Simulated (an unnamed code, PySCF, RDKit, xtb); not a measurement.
# Solving Si2NH6ClO, step by step, part 2 of 2

Task: start from the formula Si2NH6ClO, draw up candidate structures, narrow them down in stages, and characterise the one that lies lowest at 298.15 K.

xtb, the unnamed code and PySCF; isolated molecules.

## 11. c943b at CCSD(T)/def2-SVP

input.yaml reads:

```yaml
crystal:
  periodic: [false, false, false]
  atoms:
    - {symbol: Cl, position_ang: [-0.674769, -2.249860, 1.660877]}
    - {symbol: N, position_ang: [-0.733011, -1.661917, -1.283593]}
    - {symbol: O, position_ang: [-1.242435, 0.474539, 0.373199]}
    - {symbol: Si, position_ang: [-0.306469, -0.866199, 0.169949]}
    - {symbol: Si, position_ang: [-2.851891, 0.830109, 0.104602]}
    - {symbol: H, position_ang: [-0.585335, -1.238624, -2.192316]}
    - {symbol: H, position_ang: [-0.775913, -2.672520, -1.329390]}
    - {symbol: H, position_ang: [1.093466, -0.405305, 0.308641]}
    - {symbol: H, position_ang: [-3.717148, -0.326405, 0.480264]}
    - {symbol: H, position_ang: [-3.199786, 2.012232, 0.940149]}
    - {symbol: H, position_ang: [-3.067858, 1.162284, -1.334853]}
basis:
  gaussian: {orbitals: def2-SVP}
correlation: {method: ccsd_t, frozen_orbitals: {Cl: 5, H: 0, Si: 5, "N": 1, O: 1}}
```

Command:

```bash
dft run input.yaml --threads 2 --pin off --max-ram 4350MiB --events-out events.jsonl --progress --plain --runs-dir runs
```

Standard output (excerpt; [...] marks lines left out):

```text
Warning: RAYON_NUM_THREADS=2 ignored (pool sized by the plan → 2); use --threads N
Functional definition: HF
  name "HF"
[...]
1069 factors; integrals over basis functions are off by at most 1.2e-3 eV
[...]
mean field -31835.09675935 eV, -1169.9182273024 hartree, gradient 1.4e-6 eV, S^2 0.000000; 0 other end points of the search recorded, 0 dependent functions left out
17 core orbitals not correlated: weight in the atoms' cores, before any rotation towards them, 1.000 or more for the frozen orbitals, at most 0.000 for the correlated occupied ones
reference -31835.09675935 eV, -1169.9182273024 hartree; 16, 16 occupied and 79, 79 virtual orbitals, 1069 factors
second order -18.46314369 eV of doubles, -0.00000000 eV of singles
cycle   1  -19.36055046 eV  change   -9.0e-1 eV  update   9.7e-2
[...]
cycle   8  -19.95658401 eV  change    1.2e-5 eV  update   3.2e-5
perturbative correction -0.44993614 eV, -0.0165348482 hartree
Total energy: -31855.50327950 eV, -1170.6681530858 hartree
```

Wall time 5.7 s (2 threads of Intel Xeon 6975P-C (Granite Rapids), shared host); peak memory 0.5 GiB.

## 12. The ranking

Energies in kcal/mol from c943b; G adds the thermal terms to the CCSD(T)/def2-SVP + MP2/def2-TZVPP - MP2/def2-SVP energy. The columns left of the relaxed level are at the tight-binding geometries.

| label | SMILES | spin | GFN2-xTB | HF/STO-3G | r2SCAN-D4/def2-SVP | PBE0-D3(BJ)/def2-SVP | HF/def2-SVP | MP2/def2-SVP | CCSD(T)/def2-SVP + MP2/def2-TZVPP - MP2/def2-SVP | G | share at equilibrium | T1 |
| --- | --- | --- | --- | --- | --- | --- | --- | --- | --- | --- | --- | --- |
| c943b | N[Si@H](Cl)O[SiH3] | singlet | 0.0 | 0.0 | 0.0 | 0.0 | 0.0 | 0.0 | 0.0 | 0.0 | 76.7 % | 0.011 |
| c987a | N[SiH2]O[SiH2]Cl | singlet | -0.9 | -0.4 | -0.4 | -0.2 | 0.2 | -0.1 | 0.0 | 0.7 | 23.3 % | 0.011 |
| c614a | O[Si@H](Cl)N[SiH3] | singlet | 19.6 | 1.5 | 9.5 | 8.9 | 12.5 | 10.2 | 11.0 | 11.9 | < 0.1 % | 0.011 |

Lowest found: c943b, `N[Si@H](Cl)O[SiH3]`, a singlet of point group C1. Bond lengths: Cl1–Si4 2.067 Å, N2–Si4 1.711 Å, O3–Si4 1.648 Å, O3–Si5 1.670 Å, N2–H6 1.013 Å, N2–H7 1.013 Å, Si4–H8 1.480 Å, Si5–H9 1.492 Å, Si5–H10 1.489 Å, Si5–H11 1.493 Å. Some angles: Cl1–Si4–N2 104.9°, Cl1–Si4–O3 110.8°, N2–Si4–O3 110.0°, Si4–O3–Si5 134.5°, Cl1–Si4–H8 108.0°, N2–Si4–H8 117.4°, O3–Si4–H8 105.8°, Si4–N2–H6 122.1°, Si4–N2–H7 120.9°, O3–Si5–H9 110.7°.

```xyz
11

Cl   -0.6748   -2.2499    1.6609
N    -0.7330   -1.6619   -1.2836
O    -1.2424    0.4745    0.3732
Si   -0.3065   -0.8662    0.1699
Si   -2.8519    0.8301    0.1046
H    -0.5853   -1.2386   -2.1923
H    -0.7759   -2.6725   -1.3294
H     1.0935   -0.4053    0.3086
H    -3.7171   -0.3264    0.4803
H    -3.1998    2.0122    0.9401
H    -3.0679    1.1623   -1.3349
```

## 13. Density, orbitals and dipole (PBE0/def2-SVPD)

input.yaml, as its differences from that of step 11:

```diff
@@ -4,3 +4,3 @@
     - {symbol: Cl, position_ang: [-0.674769, -2.249860, 1.660877]}
-    - {symbol: N, position_ang: [-0.733011, -1.661917, -1.283593]}
+    - {symbol: "N", position_ang: [-0.733011, -1.661917, -1.283593]}
     - {symbol: O, position_ang: [-1.242435, 0.474539, 0.373199]}
@@ -15,3 +15,4 @@
 basis:
-  gaussian: {orbitals: def2-SVP}
-correlation: {method: ccsd_t, frozen_orbitals: {Cl: 5, H: 0, Si: 5, "N": 1, O: 1}}
+  gaussian: {orbitals: def2-SVPD}
+hamiltonian: {xc: pbe0}
+output: {forces: true, orbitals: {seedname: orbitals}}
```

Command:

```bash
dft run input.yaml --threads 2 --pin off --max-ram 4350MiB --events-out events.jsonl --progress --plain --runs-dir runs
```

Standard output (excerpt; [...] marks lines left out):

```text
Warning: RAYON_NUM_THREADS=2 ignored (pool sized by the plan → 2); use --threads N
[... 2 set-up lines as earlier in the session ...]
[...]
1594 factors; integrals over basis functions are off by at most 1.1e-3 eV
[...]
mean field -31891.29279429 eV, -1171.9833934956 hartree, gradient 2.0e-5 eV, S^2 0.000000; 0 other end points of the search recorded, 0 dependent functions left out
[...]
Atom 6 at    -0.775913    -2.672520    -1.329390 Å, force    -0.003629     0.084491    -0.010089 eV/Å
Atom 7 at     1.093466    -0.405305     0.308641 Å, force    -0.001491    -0.022520     0.011601 eV/Å
Atom 8 at    -3.717148    -0.326405     0.480264 Å, force     0.027647     0.008820    -0.005395 eV/Å
Atom 9 at    -3.199786     2.012232     0.940149 Å, force     0.032892     0.000834     0.007017 eV/Å
Atom 10 at    -3.067858     1.162284    -1.334853 Å, force     0.035733    -0.013411     0.008448 eV/Å
Dipole moment:     0.024961    -0.029781    -0.493873 e Å
```

Run time: 3.6 s. Hardware: 2 threads of Intel Xeon 6975P-C (Granite Rapids), shared host; peak memory 0.47 GiB.

## 14. Frequencies after a tight-binding relaxation (GFN2-xTB)

start.xyz reads:

```xyz
11
c943b
Cl    -0.674769    -2.249860     1.660877
N     -0.733011    -1.661917    -1.283593
O     -1.242435     0.474539     0.373199
Si    -0.306469    -0.866199     0.169949
Si    -2.851891     0.830109     0.104602
H     -0.585335    -1.238624    -2.192316
H     -0.775913    -2.672520    -1.329390
H      1.093466    -0.405305     0.308641
H     -3.717148    -0.326405     0.480264
H     -3.199786     2.012232     0.940149
H     -3.067858     1.162284    -1.334853
```

Command:

```bash
xtb start.xyz --gfn 2 --ohess tight
```

Standard output (excerpt; [...] marks lines left out):

```text
[...]
         ::                     SUMMARY                     ::
         :::::::::::::::::::::::::::::::::::::::::::::::::::::
         :: total energy             -18.234064912453 Eh    ::
         :: gradient norm              0.000448361653 Eh/a0 ::
         :: HOMO-LUMO gap              5.807238170950 eV    ::
         ::.................................................::
         :: SCC energy               -18.364764427803 Eh    ::
         :: -> isotropic ES            0.066839690196 Eh    ::
         :: -> anisotropic ES          0.000234851256 Eh    ::
         :: -> anisotropic XC         -0.002032629324 Eh    ::
         :: -> dispersion             -0.008145672819 Eh    ::
         :: repulsion energy           0.130699515350 Eh    ::
         :: add. restraining           0.000000000000 Eh    ::
         :: total charge               0.000000000000 e     ::
         :::::::::::::::::::::::::::::::::::::::::::::::::::::
[...]
          | TOTAL ENERGY              -18.234064912459 Eh   |
          | TOTAL ENTHALPY            -18.160277103543 Eh   |
          | TOTAL FREE ENERGY         -18.204905525788 Eh   |
          | GRADIENT NORM               0.000448223193 Eh/α |
[...]
```

## 15. Electronic excitations (TD-CAM-B3LYP/def2-SVPD)

An in-house driver calls PySCF's response routines at TD-CAM-B3LYP/def2-SVPD; it has no typed input.

Standard output:

```text
coarse grid: 10744 points
cycle   1  E = -1172.2377705996  dE =  3.174e-01  |g| = 7.854e-01  |ddm| = 4.101e+00
cycle   2  E = -1172.1546269355  dE =  8.314e-02  |g| = 1.050e+00  |ddm| = 2.160e+00
cycle   3  E = -1172.3605671693  dE = -2.059e-01  |g| = 9.886e-02  |ddm| = 1.120e+00
cycle   4  E = -1172.3624547748  dE = -1.888e-03  |g| = 3.840e-02  |ddm| = 1.789e-01
cycle   5  E = -1172.3627724616  dE = -3.177e-04  |g| = 9.550e-03  |ddm| = 5.986e-02
cycle   6  E = -1172.3627930734  dE = -2.061e-05  |g| = 2.079e-03  |ddm| = 1.404e-02
cycle   7  E = -1172.3627942658  dE = -1.192e-06  |g| = 4.078e-04  |ddm| = 4.775e-03
final grid: 90032 points
cycle   8  E = -1172.5036991463  dE = -9.372e-06  |g| = 2.380e-03  |ddm| = 2.694e-02
cycle   9  E = -1172.5036988173  dE =  3.290e-07  |g| = 2.784e-03  |ddm| = 5.159e-03
cycle  10  E = -1172.5037004346  dE = -1.617e-06  |g| = 1.776e-04  |ddm| = 2.476e-03
cycle  11  E = -1172.5037004401  dE = -5.567e-09  |g| = 1.251e-04  |ddm| = 4.482e-04
cycle  12  E = -1172.5037004433  dE = -3.132e-09  |g| = 3.552e-05  |ddm| = 1.454e-04
cycle  13  E = -1172.5037004435  dE = -2.610e-10  |g| = 5.661e-06  |ddm| = 4.752e-05
converged SCF energy = -1172.5037004435

Static polarisability (au): isotropic 75.345, principal 69.286 74.669 82.080

Singlet excitations
state   eV       nm        f      main configurations
  1   6.9795    177.6   0.04127   H->L 0.77, H->L+2 0.09
  2   7.6990    161.0   0.00738   H->L+2 0.34, H->L+3 0.21, H->L+1 0.17
  3   7.8087    158.8   0.00168   H-1->L 0.42, H-1->L+1 0.22
  4   7.9883    155.2   0.00495   H-3->L 0.28, H-3->L+1 0.21, H-2->L 0.15
  5   8.2677    150.0   0.01977   H->L+1 0.42, H->L+2 0.23, H->L 0.11
  6   8.4849    146.1   0.00958   H->L+7 0.37, H->L+8 0.26, H->L+3 0.11
  7   8.5322    145.3   0.02394   H-2->L+2 0.37, H-3->L+2 0.12, H-2->L 0.09
  8   8.6354    143.6   0.07938   H-1->L+1 0.32, H-1->L 0.19, H->L+4 0.09

Triplet excitations (Tamm-Dancoff, eV): 6.5738 7.3828 7.5107
```

The roots found:

| excited state | energy (eV) | strength |
| --- | --- | --- |
| 1 | 6.979 | 0.0413 |
| 2 | 7.699 | 0.0074 |
| 3 | 7.809 | 0.0017 |
| 4 | 7.988 | 0.0050 |
| 5 | 8.268 | 0.0198 |
| 6 | 8.485 | 0.0096 |
| 7 | 8.532 | 0.0239 |
| 8 | 8.635 | 0.0794 |

## 16. NMR shieldings (GIAO PBE0/pcSseg-1)

An in-house driver calls PySCF's response routines at GIAO PBE0/pcSseg-1; it has no typed input.

Standard output:

```text
coarse grid: 10744 points
cycle   1  E = -1172.1798078827  dE =  3.552e-01  |g| = 8.141e-01  |ddm| = 3.010e+00
cycle   2  E = -1171.9923106517  dE =  1.875e-01  |g| = 1.284e+00  |ddm| = 1.475e+00
cycle   3  E = -1172.2983038397  dE = -3.060e-01  |g| = 1.364e-01  |ddm| = 1.014e+00
cycle   4  E = -1172.3017655273  dE = -3.462e-03  |g| = 4.780e-02  |ddm| = 1.454e-01
cycle   5  E = -1172.3021937066  dE = -4.282e-04  |g| = 1.238e-02  |ddm| = 4.141e-02
cycle   6  E = -1172.3022259964  dE = -3.229e-05  |g| = 2.925e-03  |ddm| = 1.379e-02
cycle   7  E = -1172.3022276059  dE = -1.609e-06  |g| = 5.750e-04  |ddm| = 3.094e-03
final grid: 90032 points
cycle   8  E = -1172.3355739608  dE = -1.228e-05  |g| = 8.695e-03  |ddm| = 1.219e-02
cycle   9  E = -1172.3355537899  dE =  2.017e-05  |g| = 1.344e-02  |ddm| = 1.390e-02
cycle  10  E = -1172.3355867337  dE = -3.294e-05  |g| = 9.527e-04  |ddm| = 8.954e-03
cycle  11  E = -1172.3355868645  dE = -1.309e-07  |g| = 3.047e-04  |ddm| = 8.331e-04
cycle  12  E = -1172.3355868823  dE = -1.774e-08  |g| = 5.625e-05  |ddm| = 2.459e-04
cycle  13  E = -1172.3355868829  dE = -5.768e-10  |g| = 1.557e-05  |ddm| = 5.885e-05
converged SCF energy = -1172.3355868829

GIAO shielding tensors (ppm)
atom      isotropic    diamagn.    paramagn.     s11        s22        s33       span
  0 Cl     893.008    1148.878    -255.869    775.676    858.392   1044.956    269.280
  1 N      226.710     319.662     -92.952    195.949    222.217    261.963     66.014
  2 O      269.067     399.230    -130.163    229.550    279.068    298.583     69.033
  3 Si     378.822     878.329    -499.507    360.566    377.418    398.481     37.916
  4 Si     390.459     877.323    -486.863    348.639    361.956    460.783    112.144
  5 H       30.215      31.627      -1.412     23.422     25.659     41.565     18.143
  6 H       30.103      29.571       0.532     23.044     27.181     40.085     17.041
  7 H       25.986      29.871      -3.885     22.554     23.159     32.245      9.691
  8 H       26.069      26.979      -0.910     22.493     25.369     30.345      7.852
  9 H       26.392      27.388      -0.995     23.085     24.426     31.666      8.581
 10 H       26.303      27.946      -1.643     22.794     24.760     31.355      8.560
```

Isotropic shieldings, averaged over atoms that the bond graph makes equivalent (absolute, not shifts):

| atoms | shielding (ppm) |
| --- | --- |
| Cl1 | 893.0 |
| N2 | 226.7 |
| O3 | 269.1 |
| Si4 | 378.8 |
| Si5 | 390.5 |
| H6, H7 | 30.16 |
| H8 | 25.99 |
| H9, H10, H11 | 26.25 |

## 17. The cation at the same geometry (PBE0/def2-SVPD)

input.yaml reads:

```yaml
crystal:
  periodic: [false, false, false]
  atoms:
    - symbol: Cl
      position_ang: [-0.674769, -2.249860, 1.660877]
    - symbol: "N"
      position_ang: [-0.733011, -1.661917, -1.283593]
    - symbol: O
      position_ang: [-1.242435, 0.474539, 0.373199]
    - symbol: Si
      position_ang: [-0.306469, -0.866199, 0.169949]
    - symbol: Si
      position_ang: [-2.851891, 0.830109, 0.104602]
    - symbol: H
      position_ang: [-0.585335, -1.238624, -2.192316]
    - symbol: H
      position_ang: [-0.775913, -2.672520, -1.329390]
    - symbol: H
      position_ang: [1.093466, -0.405305, 0.308641]
    - symbol: H
      position_ang: [-3.717148, -0.326405, 0.480264]
    - symbol: H
      position_ang: [-3.199786, 2.012232, 0.940149]
    - symbol: H
      position_ang: [-3.067858, 1.162284, -1.334853]
basis:
  gaussian:
    orbitals: def2-SVPD
magnetization:
  spin_polarized: true
  initial_magnetization: 1
total_charge: 1
hamiltonian:
  xc: pbe0
```

Command:

```bash
dft run input.yaml --threads 2 --pin off --max-ram 4350MiB --events-out events.jsonl --progress --plain --runs-dir runs
```

Standard output (excerpt; [...] marks lines left out):

```text
Warning: RAYON_NUM_THREADS=2 ignored (pool sized by the plan → 2); use --threads N
[... 2 set-up lines as earlier in the session ...]
[...]
1520 factors; their error is unknown
[...]
mean field -31881.09519276 eV, -1171.6086385516 hartree, gradient 1.5e-5 eV, S^2 0.758029; 8 other end points of the search recorded, 0 dependent functions left out
reference -31881.09523738 eV, -1171.6086401913 hartree; 33, 32 occupied and 133, 134 virtual orbitals, 1520 factors
Total energy: -31881.09523738 eV, -1171.6086401913 hartree
```

Wall time 14 s (2 threads of Intel Xeon 6975P-C (Granite Rapids), shared host); peak memory 0.71 GiB.

Difference from the parent: 10.20 eV.

## 18. The anion at the same geometry (PBE0/def2-SVPD)

input.yaml reads:

```yaml
crystal:
  periodic: [false, false, false]
  atoms:
    - {symbol: Cl, position_ang: [-0.674769, -2.249860, 1.660877]}
    - {symbol: "N", position_ang: [-0.733011, -1.661917, -1.283593]}
    - {symbol: O, position_ang: [-1.242435, 0.474539, 0.373199]}
    - {symbol: Si, position_ang: [-0.306469, -0.866199, 0.169949]}
    - {symbol: Si, position_ang: [-2.851891, 0.830109, 0.104602]}
    - {symbol: H, position_ang: [-0.585335, -1.238624, -2.192316]}
    - {symbol: H, position_ang: [-0.775913, -2.672520, -1.329390]}
    - {symbol: H, position_ang: [1.093466, -0.405305, 0.308641]}
    - {symbol: H, position_ang: [-3.717148, -0.326405, 0.480264]}
    - {symbol: H, position_ang: [-3.199786, 2.012232, 0.940149]}
    - {symbol: H, position_ang: [-3.067858, 1.162284, -1.334853]}
basis:
  gaussian:
    orbitals: def2-SVPD
total_charge: -1
magnetization:
  spin_polarized: true
  initial_magnetization: 1
hamiltonian:
  xc: pbe0
scf:
  lower_state_search: off
```

Command:

```bash
dft run input.yaml --threads 2 --pin off --max-ram 4350MiB --events-out events.jsonl --progress --plain --runs-dir runs
```

Standard output (excerpt; [...] marks lines left out):

```text
Warning: RAYON_NUM_THREADS=2 ignored (pool sized by the plan → 2); use --threads N
[... 2 set-up lines as earlier in the session ...]
[...]
1520 factors; their error is unknown
[...]
mean field -31890.05908821 eV, -1171.9380556332 hartree, gradient 5.5e-6 eV, S^2 0.750820; 0 other end points of the search recorded, 0 dependent functions left out
reference -31890.05912959 eV, -1171.9380571539 hartree; 34, 33 occupied and 132, 133 virtual orbitals, 1520 factors
Total energy: -31890.05912959 eV, -1171.9380571539 hartree
Checks for a lower state left out: stability, starts, cluster_reference, orbital_swaps, neighbouring_geometries, increment
```

Wall time 4.5 s (2 threads of Intel Xeon 6975P-C (Granite Rapids), shared host); peak memory 0.57 GiB.

Parent less the species with the added electron: -1.23 eV. The extra electron isn't bound at this geometry, so the number measures the basis, not the molecule.

## 19. The triplet at the same geometry (PBE0/def2-SVPD)

input.yaml, as its differences from that of step 18:

```diff
@@ -17,9 +17,6 @@
     orbitals: def2-SVPD
-total_charge: -1
 magnetization:
   spin_polarized: true
-  initial_magnetization: 1
+  initial_magnetization: 2
 hamiltonian:
   xc: pbe0
-scf:
-  lower_state_search: off
```

Command:

```bash
dft run input.yaml --threads 2 --pin off --max-ram 4350MiB --events-out events.jsonl --progress --plain --runs-dir runs
```

Standard output (excerpt; [...] marks lines left out):

```text
Warning: RAYON_NUM_THREADS=2 ignored (pool sized by the plan → 2); use --threads N
[... 2 set-up lines as earlier in the session ...]
[...]
1520 factors; their error is unknown
[...]
mean field -31884.80709827 eV, -1171.7450485628 hartree, gradient 2.1e-5 eV, S^2 2.004336; 4 other end points of the search recorded, 0 dependent functions left out
reference -31884.80714624 eV, -1171.7450503259 hartree; 34, 32 occupied and 132, 134 virtual orbitals, 1520 factors
Total energy: -31884.80714624 eV, -1171.7450503259 hartree
```

It took 8.4 s on 2 threads of Intel Xeon 6975P-C (Granite Rapids), shared host; peak memory 0.66 GiB.

It lies 6.49 eV above the singlet.

## 20. Summary of results

The summary covers parts 1 to 2.

| quantity | value |
| --- | --- |
| lowest structure found | N[Si@H](Cl)O[SiH3], singlet, C1 |
| next finalist | N[SiH2]O[SiH2]Cl, singlet, 0.7 kcal/mol higher in G |
| share at equilibrium, among the finalists | 76.7 % |
| funnel | 113 starts, 105 minima at GFN2-xTB, 11 screening runs, 6 relaxed, 3 ranked |
| harmonic wavenumbers, lowest and highest (PBE0-D3(BJ)/def2-SVP) | 42 and 3730 cm⁻¹ |
| rotational constants, same geometry | 0.123, 0.0489, 0.04102 cm⁻¹ |
| dipole moment (PBE0/def2-SVPD) | 2.38 D |
| HOMO energy (PBE0/def2-SVPD) | -8.11 eV |
| LUMO energy (PBE0/def2-SVPD) | 0.02 eV |
| HOMO–LUMO gap (PBE0/def2-SVPD) | 8.13 eV |
| lowest excitation (TD-CAM-B3LYP/def2-SVPD) | 6.98 eV (f = 0.041) |
| strongest of the states computed, same level | 8.64 eV (f = 0.079) |
| lowest triplet excitation, same level, Tamm-Dancoff | 6.57 eV |
| vertical ionisation energy | 10.20 eV |
| vertical electron affinity | -1.23 eV (unbound: the value depends on the basis) |
| vertical triplet less singlet | +6.49 eV |

**Reading.** `N[Si@H](Cl)O[SiH3]` comes out lowest. Its margin of 0.7 kcal/mol is inside the likely error of CCSD(T)/def2-SVP + MP2/def2-TZVPP - MP2/def2-SVP with harmonic terms (about 1.5 kcal/mol), so the order of the first two is not settled. The thermal terms turn the order: in electronic energy alone `N[SiH2]O[SiH2]Cl` is lowest. HF/def2-SVP already puts its bonding pattern lowest among the structures in one piece; GFN2-xTB, HF/STO-3G, r2SCAN-D4/def2-SVP, PBE0-D3(BJ)/def2-SVP and MP2/def2-SVP favour the singlet N[SiH2]O[SiH2]Cl. 2 minima inside the window were never screened. Lowest found is not proven lowest: the search is finite, and each finalist counts with one conformer. Patterns outside the rules of the enumeration were met only by chance. The lowest isomer need not be the one that is made and kept in a bottle, which depends on barriers.
